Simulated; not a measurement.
# The first electron to leave Sb¹³⁺

Aim: remove one electron from each of the outer sub-shells of Sb¹³⁺ ([Kr] 4d(3/2: 2, 5/2: 0)) in turn, let the ion relax, and find the cheapest removal. The parent's configuration is the lowest that an earlier search found at this level.

Program: a radial shooting solver on a logarithmic mesh, Libxc functionals. Level of theory: Dirac Kohn-Sham, relativistic LDA (MacDonald-Vosko exchange, VWN5 correlation), spin-unpolarised, spherical densities, finite nucleus. These are calculated values, not measurements, unless marked.

### 1 Starting point

- element: antimony (Z = 51)
- charge: +13
- electrons: 38
- configuration: [Kr] 4d(3/2: 2, 5/2: 0)
- nuclear rms radius: 4.6802 fm

In the logs a row gives level, spin channel, occupation and eigenvalue; Etot, Ekin, Encl (electron-nucleus), Eh (Hartree) and Exc are energies, all in hartree; err is the last residual, it the number of iterations.

A shell typed twice in an input gives the lower j, then the higher j.

### 2 The parent, Sb¹³⁺

The parent was computed earlier with the same settings: E = -6410.715315 hartree. Its outer levels (eV):

```csv
level,occupation,energy (eV)
3p3/2,4,-1014.7
3d3/2,4,-803.79
3d5/2,6,-794.00
4s1/2,2,-403.68
4p1/2,2,-360.68
4p3/2,4,-350.11
4d3/2,2,-278.54
4d5/2,0,-276.60
```

### 3 Remove 4d3/2: [Kr] 4d(3/2: 1, 5/2: 0)

Settings of this run:

```text
Z 51
configuration [Kr] 4d1 4d0
relativity Dirac
functional lda_x_rel,vwn5
spin unpolarised
j_filling energy
nucleus finite rms 4.6802 fm
c 137.035999084
```

Log:

```text
1s1/2   1   2.0000       -1118.33774475
2s1/2   1   2.0000        -180.54272239
2p1/2   1   2.0000        -169.91857878
2p3/2   1   4.0000        -160.74924094
3s1/2   1   2.0000         -44.58884770
3p1/2   1   2.0000         -40.22175488
3p3/2   1   4.0000         -38.50662066
3d3/2   1   4.0000         -30.77099707
3d5/2   1   6.0000         -30.40973801
4s1/2   1   2.0000         -15.87253623
4p1/2   1   2.0000         -14.28080904
4p3/2   1   4.0000         -13.88146652
4d3/2   1   1.0000         -11.22749944
4d5/2   1   0.0000         -11.15268039
Etot -6399.9855183026275
Ekin 6738.722463893457
Encl -15099.61022630458
Eh 2105.2934108563104
Exc -144.391166747815
err 2.826873074399466e-09
it 14
```

E − E(parent) = 291.97 eV.

### 4 Remove 4p3/2: [Ar] 3d10 4s2 4p(1/2: 2, 3/2: 3) 4d(3/2: 2, 5/2: 0)

Settings, as their differences from step 3:

```diff
@@ -1,3 +1,3 @@
 Z 51
-configuration [Kr] 4d1 4d0
+configuration [Ar] 3d10 4s2 4p2 4p3 4d2 4d0
 relativity Dirac
```

Log:

```text
1s1/2   1   2.0000       -1118.45682869
2s1/2   1   2.0000        -180.58125389
2p1/2   1   2.0000        -169.96720155
2p3/2   1   4.0000        -160.79490433
3s1/2   1   2.0000         -44.63131451
3p1/2   1   2.0000         -40.26482388
3p3/2   1   4.0000         -38.54953323
3d3/2   1   4.0000         -30.80858218
3d5/2   1   6.0000         -30.44741110
4s1/2   1   2.0000         -15.89875325
4p1/2   1   2.0000         -14.30646574
4p3/2   1   3.0000         -13.90634838
4d3/2   1   2.0000         -11.25023188
4d5/2   1   0.0000         -11.17521564
Etot -6397.330477341691
Ekin 6736.023289506829
Encl -15092.786743399038
Eh 2103.7282089407145
Exc -144.29523239019693
err 3.2430968923527917e-09
it 14
```

E − E(parent) = 364.22 eV.

### 5 Remove 4p1/2: [Ar] 3d10 4s2 4p(1/2: 1, 3/2: 4) 4d(3/2: 2, 5/2: 0)

Settings, as their differences from step 4:

```diff
@@ -1,3 +1,3 @@
 Z 51
-configuration [Ar] 3d10 4s2 4p2 4p3 4d2 4d0
+configuration [Ar] 3d10 4s2 4p1 4p4 4d2 4d0
 relativity Dirac
```

Log:

```text
1s1/2   1   2.0000       -1118.49803360
2s1/2   1   2.0000        -180.61037322
2p1/2   1   2.0000        -169.99694129
2p3/2   1   4.0000        -160.82429988
3s1/2   1   2.0000         -44.65587018
3p1/2   1   2.0000         -40.28956779
3p3/2   1   4.0000         -38.57402539
3d3/2   1   4.0000         -30.83341075
3d5/2   1   6.0000         -30.47216893
4s1/2   1   2.0000         -15.91159186
4p1/2   1   1.0000         -14.31889216
4p3/2   1   4.0000         -13.91827156
4d3/2   1   2.0000         -11.26138295
4d5/2   1   0.0000         -11.18623378
Etot -6396.930108346619
Ekin 6734.755928897011
Encl -15090.271558828554
Eh 2102.8484545093065
Exc -144.26293292438407
err 3.2344266990966767e-09
it 14
```

E − E(parent) = 375.11 eV.

### 6 Remove 4s1/2: [Ar] 3d10 4s1 4p6 4d(3/2: 2, 5/2: 0)

Settings, as their differences from step 5:

```diff
@@ -1,3 +1,3 @@
 Z 51
-configuration [Ar] 3d10 4s2 4p1 4p4 4d2 4d0
+configuration [Ar] 3d10 4s1 4p6 4d2 4d0
 relativity Dirac
```

Log:

```text
1s1/2   1   2.0000       -1118.50068034
2s1/2   1   2.0000        -180.62372142
2p1/2   1   2.0000        -170.00495359
2p3/2   1   4.0000        -160.83328595
3s1/2   1   2.0000         -44.67710820
3p1/2   1   2.0000         -40.30992737
3p3/2   1   4.0000         -38.59450516
3d3/2   1   4.0000         -30.85412001
3d5/2   1   6.0000         -30.49293823
4s1/2   1   1.0000         -15.92409046
4p1/2   1   2.0000         -14.33082756
4p3/2   1   4.0000         -13.92979595
4d3/2   1   2.0000         -11.27235449
4d5/2   1   0.0000         -11.19709719
Etot -6395.337126986686
Ekin 6732.980008870111
Encl -15086.360966883542
Eh 2102.284045642118
Exc -144.24021461537427
err 3.302742542916513e-09
it 14
```

E − E(parent) = 418.46 eV.

### 7 Results

```csv
case,final configuration,Δ-SCF (eV),−ε of the level emptied (eV)
remove 4d3/2,"[Kr] 4d(3/2: 1, 5/2: 0)",291.97,278.54
remove 4p3/2,"[Ar] 3d10 4s2 4p(1/2: 2, 3/2: 3) 4d(3/2: 2, 5/2: 0)",364.22,350.11
remove 4p1/2,"[Ar] 3d10 4s2 4p(1/2: 1, 3/2: 4) 4d(3/2: 2, 5/2: 0)",375.11,360.68
remove 4s1/2,"[Ar] 3d10 4s1 4p6 4d(3/2: 2, 5/2: 0)",418.46,403.68
```

The 4d3/2 electron leaves first, at 291.97 eV; the next cheapest, 4p3/2, costs 364.22 eV. 4d3/2 is also the highest occupied level of the parent. NIST lists 292 eV (theoretical), between the same two configurations. Spin polarisation and multiplet splitting are left out, so open shells lie too high by an amount that depends on their filling.

Timing: 5 timed runs behind this took 0.13 s of wall time each, on one thread (processor not recorded).
